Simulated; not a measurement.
# PbTe: the cell at several levels of theory, part 4 of 4

The system is PbTe (GeS-type puckered monolayer), a generated structure that needn't be the ground state.

Plane waves. The steps go on from the part before.

### Step 5. Relaxation with LDA

It starts from the cell of step 2.

input.yaml

```yaml
crystal:
  lattice:
    - [4.6522833018, 0.0, 0.0]
    - [0.0, 4.6476229396, 0.0]
    - [0.0, 0.0, 29.5429140992]
  atoms:
    - { symbol: Pb, position: [0.0501904556, 0.0, 0.3673929432] }
    - { symbol: Te, position: [0.5498095444, 0.5, 0.378046785] }
    - { symbol: Pb, position: [0.5501904556, 0.5, 0.2757392791] }
    - { symbol: Te, position: [0.0498095444, 0.0, 0.2650854374] }
  periodic: [true, true, false]
kpoints:
  mp_grid: { grid: [6, 6, 1] }
hamiltonian:
  xc: lda
scf:
  occupations: { method: fermi_dirac, width: 0.02 }
relax:
  f_tol: 0.005
  cell: {}
```

Output:

```text
Engine: dft, x86_64-unknown-linux-gnu
Pseudopotentials: kind: paw
Pseudopotential: Pb, paw, valence charge 14, recommended cutoff 420 eV (normal), Pb.paw
Pseudopotential: Te, paw, valence charge 16, recommended cutoff 420 eV (normal), Te.paw
Functional definition: SPW92
  exchange = slater_x
  correlation = pw_c
Crystal: 4 atoms, lattice volume = 638.779 Å³
Basis set: ecut = 420 eV, 12427 PW (Γ)
Bands: 36, of which v1, the nominal top of the filled ones, is band 30 counted from 1 (29 counted from 0)
Symmetry: 4 space group operations
Space group: Pmn21 (ITA 31), of the structure as read, at distance tolerance 8.6e-5 Å
k-points: 16 of 36 (time reversal used)
Non-local potential: Pb, projectors of the file, l = 0: 2, l = 1: 2, l = 2: 2, l = 3: 2
Non-local potential: Te, projectors of the file, l = 0: 2, l = 1: 2, l = 2: 2, l = 3: 2
PAW form: soft (Blöchl's): semilocal exchange-correlation on the pseudo side does not see the compensation charge
PAW frozen core: Pb, regenerated for the run's functional, and the local potential with it (the file was generated under x = pbe(κ = 0.804, μ = 0.2195149727645171), c = pbe(β = 0.06672455060314922))
PAW frozen core: Te, regenerated for the run's functional, and the local potential with it (the file was generated under x = pbe(κ = 0.804, μ = 0.2195149727645171), c = pbe(β = 0.06672455060314922))
PAW one-centre angular grid: Pb, 590 points (default); XC on 64 Gauss nodes
PAW one-centre angular grid: Te, 590 points (default); XC on 64 Gauss nodes
Initial density: superposition of atomic densities (neutral atoms: chi_scale 0, normalization atom), corrected by the library's trained network
Initial wavefunctions: pseudopotential atomic-orbital guess
Functional: x = slater, c = lda
SCF iter   1: F=—  HF=-36859.796332 eV  |F-HF|=—  |Δ(HF+E_count)|=         —  Δρ=2.12e-3  dr2=2.98e-2  ethr=1.77e-3  ⟨swp⟩=15.5  Hψ=3787  notcnv=0  defer=1
preconditioner: auto → Resta (q_TF=auto, 1.839 Å⁻¹)  ε∞=1.5  [insulator: Δε(μ)=1.484 eV  Ē_g=13.546 eV  σ=0.020 eV  W_gap=1.00  n_scr=60 (ndim 8)  ℏωp=9.3 eV  f_vac=0.744  D(μ)=0.00/eV (n_scr^D=0)  ε∞_Penn≈1.5  vacuum switching on, ρ_ref=1.3e-2 e/Å³]
SCF iter   2: F=—  HF=-36859.787504 eV  |F-HF|=—  |Δ(HF+E_count)|=   8.83e-3  Δρ=9.36e-4  dr2=3.90e-3  ethr=4.96e-5  ⟨swp⟩=4.4  Hψ=1430  notcnv=0  defer=26
SCF iter   3: F=—  HF=-36859.787205 eV  |F-HF|=—  |Δ(HF+E_count)|=   2.99e-4  Δρ=3.47e-4  dr2=9.82e-4  ethr=6.50e-6  ⟨swp⟩=3.7  Hψ=1398  notcnv=0  defer=26
SCF iter   4: F=—  HF=-36859.787282 eV  |F-HF|=—  |Δ(HF+E_count)|=   7.71e-5  Δρ=7.06e-5  dr2=5.38e-5  ethr=1.64e-6  ⟨swp⟩=3.3  Hψ=977  notcnv=0  defer=26
SCF iter   5: F=—  HF=-36859.787465 eV  |F-HF|=—  |Δ(HF+E_count)|=   1.83e-4  Δρ=2.15e-5  dr2=9.06e-6  ethr=8.97e-8  ⟨swp⟩=3.6  Hψ=1085  notcnv=0  defer=26
SCF iter   6: F=—  HF=-36859.787463 eV  |F-HF|=—  |Δ(HF+E_count)|=   1.87e-6  Δρ=6.26e-6  dr2=4.85e-7  ethr=1.51e-8  ⟨swp⟩=2.8  Hψ=786  notcnv=0  defer=26
SCF iter   7: F=-36859.787463 eV  HF=-36859.787463 eV  |F-HF|=1.13e-8  |Δ(HF+E_count)|=   3.42e-8  Δρ=2.21e-6  dr2=2.70e-8  ethr=1.67e-10  ⟨swp⟩=7.8  Hψ=2716  notcnv=0
SCF 1 converged in 7 iterations: F = -36859.787463 eV  dr2 = 2.70e-8
relax step   1: F+E_penalty+E_count = -36859.78746300 eV  Δ(F+E_penalty+E_count) = +0.000e0 eV  max|allowed force component| = 3.321e-1 eV/Å  Δτ_max = 0.0000 Å  P = -2.316 N/m  Ω = 638.779 Å³  fix = [c, alpha, beta]  reactions: c -0.000 N/m  (7 SCF iters, dr2 threshold 1.00e-7 eV, accepted)
Crystal: 4 atoms, lattice volume = 608.628 Å³
Basis set: ecut = 420 eV, 11895 PW (Γ)
Initial density: handed on by an earlier stage of this run
Initial wavefunctions: those handed on with the density
iter 1 solved again at ethr=2.87e-5 eV; its pass at ethr=3.10e-3 eV (dr2=1.72e-2 eV) is discarded
SCF iter   1: F=—  HF=-36859.880658 eV  |F-HF|=—  |Δ(HF+E_count)|=         —  Δρ=1.17e-3  dr2=1.70e-2  ethr=2.87e-5  ⟨swp⟩=4.1  Hψ=4237  notcnv=0
preconditioner: auto → Resta (q_TF=auto, 1.854 Å⁻¹)  ε∞=1.5  [insulator: Δε(μ)=1.503 eV  Ē_g=13.829 eV  σ=0.020 eV  W_gap=1.00  n_scr=60 (ndim 8)  ℏωp=9.5 eV  f_vac=0.750  D(μ)=0.00/eV (n_scr^D=0)  ε∞_Penn≈1.5  vacuum switching on, ρ_ref=1.4e-2 e/Å³]
SCF iter   2: F=—  HF=-36859.876519 eV  |F-HF|=—  |Δ(HF+E_count)|=   4.14e-3  Δρ=5.26e-4  dr2=2.02e-3  ethr=2.84e-5  ⟨swp⟩=3.5  Hψ=926  notcnv=0
SCF iter   3: F=—  HF=-36859.876433 eV  |F-HF|=—  |Δ(HF+E_count)|=   8.60e-5  Δρ=2.60e-4  dr2=4.85e-4  ethr=3.36e-6  ⟨swp⟩=2.8  Hψ=1036  notcnv=0
SCF iter   4: F=—  HF=-36859.876511 eV  |F-HF|=—  |Δ(HF+E_count)|=   7.77e-5  Δρ=7.16e-5  dr2=5.58e-5  ethr=8.09e-7  ⟨swp⟩=3.0  Hψ=1015  notcnv=0
SCF iter   5: F=—  HF=-36859.876566 eV  |F-HF|=—  |Δ(HF+E_count)|=   5.57e-5  Δρ=2.17e-5  dr2=2.40e-6  ethr=9.30e-8  ⟨swp⟩=3.3  Hψ=1111  notcnv=0
SCF iter   6: F=-36859.876567 eV  HF=-36859.876567 eV  |F-HF|=2.23e-8  |Δ(HF+E_count)|=   1.10e-7  Δρ=5.87e-6  dr2=1.68e-7  ethr=6.67e-10  ⟨swp⟩=7.7  Hψ=2677  notcnv=0
SCF 2 converged in 6 iterations: F = -36859.876567 eV  dr2 = 1.68e-7
relax step   2: F+E_penalty+E_count = -36859.87656651 eV  Δ(F+E_penalty+E_count) = -8.910e-2 eV  max|allowed force component| = 3.537e-1 eV/Å  Δτ_max = 0.0726 Å  P = -0.317 N/m  Ω = 608.628 Å³  energy of the carried Pulay correction = +1.087e-3 eV  fix = [c, alpha, beta]  reactions: c -0.000 N/m  (6 SCF iters, dr2 threshold 4.00e-7 eV, accepted)
Crystal: 4 atoms, lattice volume = 604.832 Å³
Basis set: ecut = 420 eV, 11859 PW (Γ)
iter 1 solved again at ethr=5.11e-6 eV; its pass at ethr=3.10e-3 eV (dr2=3.07e-3 eV) is discarded
SCF iter   1: F=—  HF=-36859.903980 eV  |F-HF|=—  |Δ(HF+E_count)|=         —  Δρ=6.43e-4  dr2=3.64e-3  ethr=5.11e-6  ⟨swp⟩=3.4  Hψ=3827  notcnv=0
preconditioner: auto → Resta (q_TF=auto, 1.856 Å⁻¹)  ε∞=1.5  [insulator: Δε(μ)=1.508 eV  Ē_g=13.756 eV  σ=0.020 eV  W_gap=1.00  n_scr=60 (ndim 8)  ℏωp=9.5 eV  f_vac=0.748  D(μ)=0.00/eV (n_scr^D=0)  ε∞_Penn≈1.5  vacuum switching on, ρ_ref=1.4e-2 e/Å³]
SCF iter   2: F=—  HF=-36859.903077 eV  |F-HF|=—  |Δ(HF+E_count)|=   9.03e-4  Δρ=2.69e-4  dr2=3.52e-4  ethr=5.11e-6  ⟨swp⟩=2.4  Hψ=1008  notcnv=0
SCF iter   3: F=—  HF=-36859.903297 eV  |F-HF|=—  |Δ(HF+E_count)|=   2.20e-4  Δρ=9.89e-5  dr2=6.29e-5  ethr=5.87e-7  ⟨swp⟩=3.9  Hψ=1298  notcnv=0
SCF iter   4: F=—  HF=-36859.903292 eV  |F-HF|=—  |Δ(HF+E_count)|=   5.59e-6  Δρ=2.07e-5  dr2=6.38e-6  ethr=1.05e-7  ⟨swp⟩=3.5  Hψ=1045  notcnv=0
SCF iter   5: F=—  HF=-36859.903291 eV  |F-HF|=—  |Δ(HF+E_count)|=   4.37e-7  Δρ=9.81e-6  dr2=1.16e-6  ethr=1.06e-8  ⟨swp⟩=3.2  Hψ=1127  notcnv=0
SCF iter   6: F=-36859.903291 eV  HF=-36859.903291 eV  |F-HF|=7.92e-9  |Δ(HF+E_count)|=   1.38e-7  Δρ=2.72e-6  dr2=3.99e-8  ethr=6.67e-10  ⟨swp⟩=7.1  Hψ=2549  notcnv=0
SCF 3 converged in 6 iterations: F = -36859.903291 eV  dr2 = 3.99e-8
relax step   3: F+E_penalty+E_count = -36859.90329119 eV  Δ(F+E_penalty+E_count) = -2.672e-2 eV  max|allowed force component| = 3.938e-2 eV/Å  Δτ_max = 0.0399 Å  P = -0.239 N/m  Ω = 604.832 Å³  energy of the carried Pulay correction = +1.230e-3 eV  fix = [c, alpha, beta]  reactions: c -0.000 N/m  (6 SCF iters, dr2 threshold 4.00e-7 eV, accepted)
Crystal: 4 atoms, lattice volume = 600.709 Å³
Basis set: ecut = 420 eV, 11795 PW (Γ)
iter 1 solved again at ethr=6.39e-7 eV; its pass at ethr=3.10e-3 eV (dr2=3.84e-4 eV) is discarded
SCF iter   1: F=—  HF=-36859.904879 eV  |F-HF|=—  |Δ(HF+E_count)|=         —  Δρ=2.20e-4  dr2=3.20e-4  ethr=6.39e-7  ⟨swp⟩=4.1  Hψ=3797  notcnv=0
preconditioner: auto → Resta (q_TF=auto, 1.858 Å⁻¹)  ε∞=1.5  [insulator: Δε(μ)=1.493 eV  Ē_g=13.777 eV  σ=0.020 eV  W_gap=1.00  n_scr=60 (ndim 8)  ℏωp=9.6 eV  f_vac=0.747  D(μ)=0.00/eV (n_scr^D=0)  ε∞_Penn≈1.5  vacuum switching on, ρ_ref=1.4e-2 e/Å³]
SCF iter   2: F=—  HF=-36859.904932 eV  |F-HF|=—  |Δ(HF+E_count)|=   5.35e-5  Δρ=1.03e-4  dr2=5.91e-5  ethr=5.33e-7  ⟨swp⟩=2.6  Hψ=681  notcnv=0
SCF iter   3: F=—  HF=-36859.905224 eV  |F-HF|=—  |Δ(HF+E_count)|=   2.92e-4  Δρ=3.89e-5  dr2=3.20e-5  ethr=9.85e-8  ⟨swp⟩=3.0  Hψ=1175  notcnv=0
SCF iter   4: F=—  HF=-36859.905217 eV  |F-HF|=—  |Δ(HF+E_count)|=   7.25e-6  Δρ=9.56e-6  dr2=2.68e-7  ethr=5.33e-8  ⟨swp⟩=3.4  Hψ=1077  notcnv=0
SCF iter   5: F=-36859.905217 eV  HF=-36859.905217 eV  |F-HF|=2.98e-8  |Δ(HF+E_count)|=   3.62e-8  Δρ=2.69e-6  dr2=4.33e-8  ethr=1.62e-10  ⟨swp⟩=7.6  Hψ=2769  notcnv=0
SCF 4 converged in 5 iterations: F = -36859.905217 eV  dr2 = 4.33e-8
relax step   4: F+E_penalty+E_count = -36859.90521713 eV  Δ(F+E_penalty+E_count) = -1.926e-3 eV  max|allowed force component| = 9.871e-3 eV/Å  Δτ_max = 0.0143 Å  P = -0.014 N/m  Ω = 600.709 Å³  energy of the carried Pulay correction = +1.388e-3 eV  fix = [c, alpha, beta]  reactions: c -0.000 N/m  (5 SCF iters, dr2 threshold 9.69e-8 eV, accepted)
Crystal: 4 atoms, lattice volume = 600.122 Å³
Basis set: ecut = 420 eV, 11755 PW (Γ)
iter 1 solved again at ethr=3.51e-7 eV; its pass at ethr=3.10e-3 eV (dr2=2.11e-4 eV) is discarded
SCF iter   1: F=—  HF=-36859.904979 eV  |F-HF|=—  |Δ(HF+E_count)|=         —  Δρ=1.60e-4  dr2=1.82e-4  ethr=3.51e-7  ⟨swp⟩=5.1  Hψ=3857  notcnv=0
preconditioner: auto → Resta (q_TF=auto, 1.859 Å⁻¹)  ε∞=1.5  [insulator: Δε(μ)=1.481 eV  Ē_g=13.774 eV  σ=0.020 eV  W_gap=1.00  n_scr=60 (ndim 8)  ℏωp=9.6 eV  f_vac=0.747  D(μ)=0.00/eV (n_scr^D=0)  ε∞_Penn≈1.5  vacuum switching on, ρ_ref=1.4e-2 e/Å³]
SCF iter   2: F=—  HF=-36859.905065 eV  |F-HF|=—  |Δ(HF+E_count)|=   8.53e-5  Δρ=8.28e-5  dr2=3.49e-5  ethr=3.04e-7  ⟨swp⟩=2.1  Hψ=906  notcnv=0
SCF iter   3: F=—  HF=-36859.904936 eV  |F-HF|=—  |Δ(HF+E_count)|=   1.29e-4  Δρ=3.93e-5  dr2=9.42e-6  ethr=5.82e-8  ⟨swp⟩=3.0  Hψ=1153  notcnv=0
SCF iter   4: F=—  HF=-36859.905379 eV  |F-HF|=—  |Δ(HF+E_count)|=   4.43e-4  Δρ=6.39e-6  dr2=2.14e-7  ethr=1.57e-8  ⟨swp⟩=2.9  Hψ=915  notcnv=0
SCF iter   5: F=—  HF=-36859.905379 eV  |F-HF|=—  |Δ(HF+E_count)|=   1.60e-8  Δρ=1.69e-6  dr2=1.69e-8  ethr=3.56e-10  ⟨swp⟩=2.9  Hψ=1103  notcnv=0
SCF iter   6: F=-36859.905379 eV  HF=-36859.905379 eV  |F-HF|=2.11e-10  |Δ(HF+E_count)|=   3.00e-9  Δρ=4.75e-7  dr2=1.31e-9  ethr=1.01e-11  ⟨swp⟩=7.2  Hψ=2605  notcnv=0
SCF 5 converged in 6 iterations: F = -36859.905379 eV  dr2 = 1.31e-9
relax step   5: F+E_penalty+E_count = -36859.90537905 eV  Δ(F+E_penalty+E_count) = -1.619e-4 eV  max|allowed force component| = 2.869e-3 eV/Å  Δτ_max = 0.0106 Å  P = -0.012 N/m  Ω = 600.122 Å³  energy of the carried Pulay correction = +1.410e-3 eV  fix = [c, alpha, beta]  reactions: c -0.000 N/m  (6 SCF iters, dr2 threshold 6.09e-9 eV, accepted)
Initial wavefunctions: pseudopotential atomic-orbital guess (no wavefunctions were taken with the density)
iter 1 solved again at ethr=1.83e-6 eV; its pass at ethr=3.10e-3 eV (dr2=1.10e-3 eV) is discarded
SCF iter   1: F=—  HF=-36859.903671 eV  |F-HF|=—  |Δ(HF+E_count)|=         —  Δρ=3.51e-5  dr2=1.27e-6  ethr=1.83e-6  ⟨swp⟩=4.9  Hψ=5798  notcnv=0
eigensolver tolerance schedule: the retry pair's looser diagonalisation over-reported the residual by 867.45 of it (diagonalisation noise at 1.06 of the residual, at the tolerance the schedule requests for it); recorded, not acted on — ethr = c·dr2/N_el stays at c = 1.0e-1
preconditioner: auto → Resta (q_TF=auto, 1.859 Å⁻¹)  ε∞=1.5  [insulator: Δε(μ)=1.481 eV  Ē_g=13.779 eV  σ=0.020 eV  W_gap=1.00  n_scr=60 (ndim 8)  ℏωp=9.6 eV  f_vac=0.747  D(μ)=0.00/eV (n_scr^D=0)  ε∞_Penn≈1.5  vacuum switching on, ρ_ref=1.4e-2 e/Å³]
SCF iter   2: F=—  HF=-36859.904118 eV  |F-HF|=—  |Δ(HF+E_count)|=   4.47e-4  Δρ=1.65e-5  dr2=2.93e-7  ethr=2.11e-9  ⟨swp⟩=4.6  Hψ=1619  notcnv=0
SCF iter   3: F=—  HF=-36859.904118 eV  |F-HF|=—  |Δ(HF+E_count)|=   2.75e-8  Δρ=3.78e-6  dr2=9.75e-8  ethr=4.88e-10  ⟨swp⟩=4.0  Hψ=1208  notcnv=0
SCF iter   4: F=—  HF=-36859.904118 eV  |F-HF|=—  |Δ(HF+E_count)|=   1.73e-8  Δρ=1.34e-6  dr2=1.06e-8  ethr=1.62e-10  ⟨swp⟩=4.0  Hψ=1405  notcnv=0
SCF iter   5: F=—  HF=-36859.904118 eV  |F-HF|=—  |Δ(HF+E_count)|=   3.57e-9  Δρ=2.71e-7  dr2=1.41e-10  ethr=1.76e-11  ⟨swp⟩=3.2  Hψ=1173  notcnv=0
SCF iter   6: F=-36859.904118 eV  HF=-36859.904118 eV  |F-HF|=5.09e-11  |Δ(HF+E_count)|=  5.82e-11  Δρ=5.83e-8  dr2=1.49e-11  ethr=1.00e-12  ⟨swp⟩=19.9  Hψ=4742  notcnv=0
SCF 6 converged in 6 iterations: F = -36859.904118 eV  dr2 = 1.49e-11
relax step   6: F+E_penalty+E_count = -36859.90411784 eV  Δ(F+E_penalty+E_count) = +1.261e-3 eV  max|allowed force component| = 2.840e-3 eV/Å  Δτ_max = 0.0000 Å  P = -0.017 N/m  Ω = 600.122 Å³  fix = [c, alpha, beta]  reactions: c -0.000 N/m  stress off target by 1.79e-2 N/m on what of the cell is left free  SCF on the basis re-selected at this cell (its energy is not comparable with the rows above)  (6 SCF iters)
basis re-selected at this cell: Δ(F+E_penalty+E_count) = +1.261e-3 eV, ΔP = -0.005 N/m vs the last step (what re-selecting the basis moved, of the pressure what is left beyond the Pulay correction that the steps carried, after the strain that the cell walked since its last selection, with what the two solves' SCF thresholds leave and, on support functions, any second-order correction that the steps lacked; it is no measure of the basis error at this ecutwfc). This SCF's stress stands 1.79e-2 N/m from its target on what of the cell is left free (relax.cell.stress_2d_tol is 5.00e-2 N/m) and its largest allowed force component is 2.84e-3 eV/Å (relax.f_tol is 5.00e-3 eV/Å): within both
SCF converged after 6 iterations
Free energy (F): -36859.904118 eV
Harris-Foulkes:  -36859.904118 eV  (|F-HF|=5.09e-11)
Internal energy: -36859.904118 eV  (E = F + TS)
E sigma→0 (E₀):  -36859.904118 eV
Fermi energy:    -4.081590 eV
--- Per-component energies (eV) ---
  E_band       = -1431.051901
  E_kinetic    = 941.702704
  E_local      = -93875.814895  (includes V_loc(G=0)·N_el)
  E_nonlocal   = 98.800773
  E_hartree    = 46658.170422
  E_xc         = -686.611518
  E_vxc        = -477.390445  (∫ρ·V_xc dr)
  E_paw        = -29223.048039  (= ΣΔE_a)
  E_vpaw       = -1434.690221  (= ΣTr[D̂ρ^β])
  E_aug_tail   = -0.000311  (compensation charges beyond the density's cutoff)
  E_ewald      = 39225.694850
  E_core_change = 1.201895  (= ΣΔE_core)
  E_smearing   = -0.000000  (= −TS)
  E_closure    = 0.000000  (closes the sum)
  Σ components = -36859.904118   (vs F -36859.904118, Δ=0.00e0)
--- Forces (eV/Å), atoms counted from 1 ---
  atom   1  Pb    -0.00056354     0.00000000     0.00184439
  atom   2  Te     0.00054693    -0.00000000    -0.00284023
  atom   3  Pb    -0.00056354    -0.00000000    -0.00184439
  atom   4  Te     0.00054693     0.00000000     0.00284023
  max |Σ_I F_I| component: 3.32e-5 eV/Å
--- 2D stress c σ (N/m, compression-positive) ---
       -0.017946       0.000000       0.000000
        0.000000      -0.016391      -0.000000
        0.000000      -0.000000      -0.000000
  P = ½ c Tr σ = -0.0172 N/m
--- Band table (eV; the first three rows and the last of 16) ---
  k-point 0: bands = ["-40.7329", "-40.7328", "-40.7255", "-40.7253", "-40.7235", "-40.7235", "-40.7230", "-40.7230", "-40.7190", "-40.7189", "-21.3716", "-21.2882", "-21.2758", "-21.2720", "-21.2717", "-21.2717", "-21.2528", "-21.2513", "-21.2362", "-21.2362", "-16.7466", "-15.4326", "-11.8830", "-10.9083", "-7.7376", "-7.2896", "-7.2888", "-6.2332", "-6.2325", "-5.5627", "-2.8061", "-1.0843 (-1.0843°)", "-0.7534 (-0.7545°)", "-0.2645", "-0.2643", "-0.1818"]
  k-point 1: bands = ["-40.7328", "-40.7327", "-40.7255", "-40.7253", "-40.7235", "-40.7235", "-40.7231", "-40.7231", "-40.7188", "-40.7187", "-21.3618", "-21.2896", "-21.2822", "-21.2750", "-21.2733", "-21.2645", "-21.2520", "-21.2510", "-21.2392", "-21.2353", "-16.5837", "-15.3349", "-12.3159", "-11.3088", "-7.7703", "-7.0530", "-6.9238", "-6.0285", "-5.7144", "-5.6185", "-2.9849", "-1.4566 (-1.4566°)", "-1.2604 (-1.2604°)", "-0.8777", "-0.7821", "-0.6119"]
  k-point 2: bands = ["-40.7327", "-40.7326", "-40.7255", "-40.7254", "-40.7235", "-40.7234", "-40.7233", "-40.7232", "-40.7185", "-40.7184", "-21.3388", "-21.2975", "-21.2924", "-21.2860", "-21.2715", "-21.2554", "-21.2512", "-21.2486", "-21.2392", "-21.2365", "-16.1222", "-15.1958", "-13.0146", "-12.1968", "-7.4605", "-6.3911", "-6.2707", "-5.8073", "-5.5456", "-4.8230", "-3.1254", "-3.0677", "-2.7356", "-2.0198", "-1.8335", "-1.5511"]
  k-point 15: bands = ["-40.7324", "-40.7324", "-40.7258", "-40.7258", "-40.7237", "-40.7237", "-40.7231", "-40.7231", "-40.7177", "-40.7177", "-21.3527", "-21.3527", "-21.2840", "-21.2840", "-21.2733", "-21.2733", "-21.2366", "-21.2366", "-21.2252", "-21.2252", "-15.0409", "-15.0409", "-12.3342", "-12.3342", "-9.0681", "-9.0681", "-7.8502", "-7.8502", "-6.2923", "-6.2923", "-1.6749", "-1.6749", "-0.9383", "-0.9383", "1.2447", "1.2447"]
  ° read free of the cell's end (the report's vacuum.weakly_bound_levels)
--- Relaxed structure (5 steps of the walk, 5 accepted, 1 SCFs on fresh bases) ---
  F+E_penalty+E_count = -36859.90411784 eV   max|allowed force component| = 2.840e-3 eV/Å   (the final SCF, on the basis selected at the relaxed cell)
  cell:  # Å, volume = 600.1224 Å³
    - [4.507230738186661, 7.82022948986351e-18, 6.334077315664698e-81]
    - [7.812395680195087e-18, 4.5068873305032096, 2.4634389411724606e-96]
    - [4.022263690647832e-80, 1.5659008050671555e-95, 29.5429140992]
  atoms:
    - { symbol: Pb, position: [0.05008391658093839, 1.0833355937178202e-34, 0.36632830022137514] }
    - { symbol: Te, position: [0.5499160834190617, 0.5, 0.3774058868304748] }
    - { symbol: Pb, position: [0.5500839165809385, 0.5, 0.27680392212862487] }
    - { symbol: Te, position: [0.04991608341906163, -8.425943506694157e-35, 0.26572633551952524] }
```

Wall time 30 s (1 × NVIDIA H100 80GB HBM3 with 1 thread of AMD EPYC 7R13 (Zen 3), shared host); peak host memory 1.3 GiB.

The path of the relaxation:

```
step  energy change (meV/atom)  largest force (eV/Å)  area (Å²/atom)
   1                       0.0                0.3321           5.406
   2                     -22.3                0.3537           5.150
   3                     -29.0                0.0394           5.118
   4                     -29.4                0.0099           5.083
   5                     -29.5                0.0029           5.078
   6                     -29.2                0.0028           5.078
```

The table lists every geometry solved, with passes on a fresh basis, whose energies don't compare exactly with the rows above.

|  | before | after | change |
| --- | --- | --- | --- |
| a (Å) | 4.652 | 4.507 | -3.12 % |
| area (Å²/atom) | 5.406 | 5.078 | -6.05 % |
| shortest distance (Å) | 3.022 | 2.972 | -1.67 % |
| thickness (Å) | 3.337 | 3.299 | -0.038 Å |

### Step 6. HSE06: cell and atoms

Start: the result of step 3.

input.yaml

```yaml
crystal:
  lattice:
    - [4.6355641582, 0.0, 0.0]
    - [0.0, 4.633998512, 0.0]
    - [0.0, 0.0, 29.5429140992]
  atoms:
    - { symbol: Pb, position: [0.050173183, 0.0, 0.3679325067] }
    - { symbol: Te, position: [0.549826817, 0.5, 0.3767956459] }
    - { symbol: Pb, position: [0.550173183, 0.5, 0.2751997157] }
    - { symbol: Te, position: [0.049826817, 0.0, 0.2663365765] }
  periodic: [true, true, false]
kpoints:
  mp_grid: { grid: [4, 4, 1] }
hamiltonian:
  xc: hse06
scf:
  occupations: { method: fermi_dirac, width: 0.02 }
relax:
  f_tol: 0.005
  cell: {}
```

Output, cut to the lines that bear on the results:

```text
[...]
[... 3 set-up lines as earlier in the session ...]
Functional definition: HSE06
[...]
Crystal: 4 atoms, lattice volume = 634.617 Å³
Basis set: ecut = 420 eV, 12403 PW (Γ), exchange–correlation on 64×64×400 points (8 copies of the dense FFT grid, shifted against one another)
[...]
  cell:  # Å, volume = 632.3059 Å³
    - [4.626744014171159, 0.0, 0.0]
    - [0.0, 4.625923535516799, 0.0]
    - [0.0, 0.0, 29.5429140992]
  atoms:
    - { symbol: Pb, position: [0.050174752105092105, 0.0, 0.36746497877019] }
    - { symbol: Te, position: [0.5498252478949079, 0.5, 0.3766083140860875] }
    - { symbol: Pb, position: [0.5501747521050921, 0.5, 0.27566724362980993] }
    - { symbol: Te, position: [0.0498252478949079, 0.0, 0.26652390831391226] }
```

Run time: 4.5 min. Hardware: 1 × NVIDIA H100 80GB HBM3 with 1 thread of AMD EPYC 7R13 (Zen 3), shared host; peak host memory 3.6 GiB.

Step by step:

```
step  energy change (meV/atom)  largest force (eV/Å)  area (Å²/atom)
   1                       0.0                0.0870           5.370
   2                      -0.3                0.0790           5.346
   3                      -0.6                0.0003           5.351
   4                      -0.6                0.0003           5.351
```

The table lists every geometry solved, with passes on a fresh basis, whose energies don't compare exactly with the rows above.

|  | before | after | change |
| --- | --- | --- | --- |
| a (Å) | 4.636 | 4.627 | -0.19 % |
| area (Å²/atom) | 5.370 | 5.351 | -0.36 % |
| shortest distance (Å) | 3.001 | 2.982 | -0.64 % |
| thickness (Å) | 3.263 | 3.252 | -0.011 Å |

### Step 7. The cells side by side

This closing draws on all 4 parts.

```
 level  a (Å)  area (Å²/atom)  SCF geometries
   PBE  4.652           5.406               9
r2SCAN  4.636           5.370               5
PBEsol  4.554           5.185               6
   LDA  4.507           5.078               6
 HSE06  4.627           5.351               4
```

**Reading.** The first relaxation changed the area by -2.9 % from the start. The area runs from LDA (least) to PBE (most), a spread of 6.4 %, or 3.2 % in length if all axes shared it alike. The meshes differ: PBE 4×6×1, r2SCAN 6×6×1, PBEsol 6×6×1, LDA 6×6×1, HSE06 4×4×1.
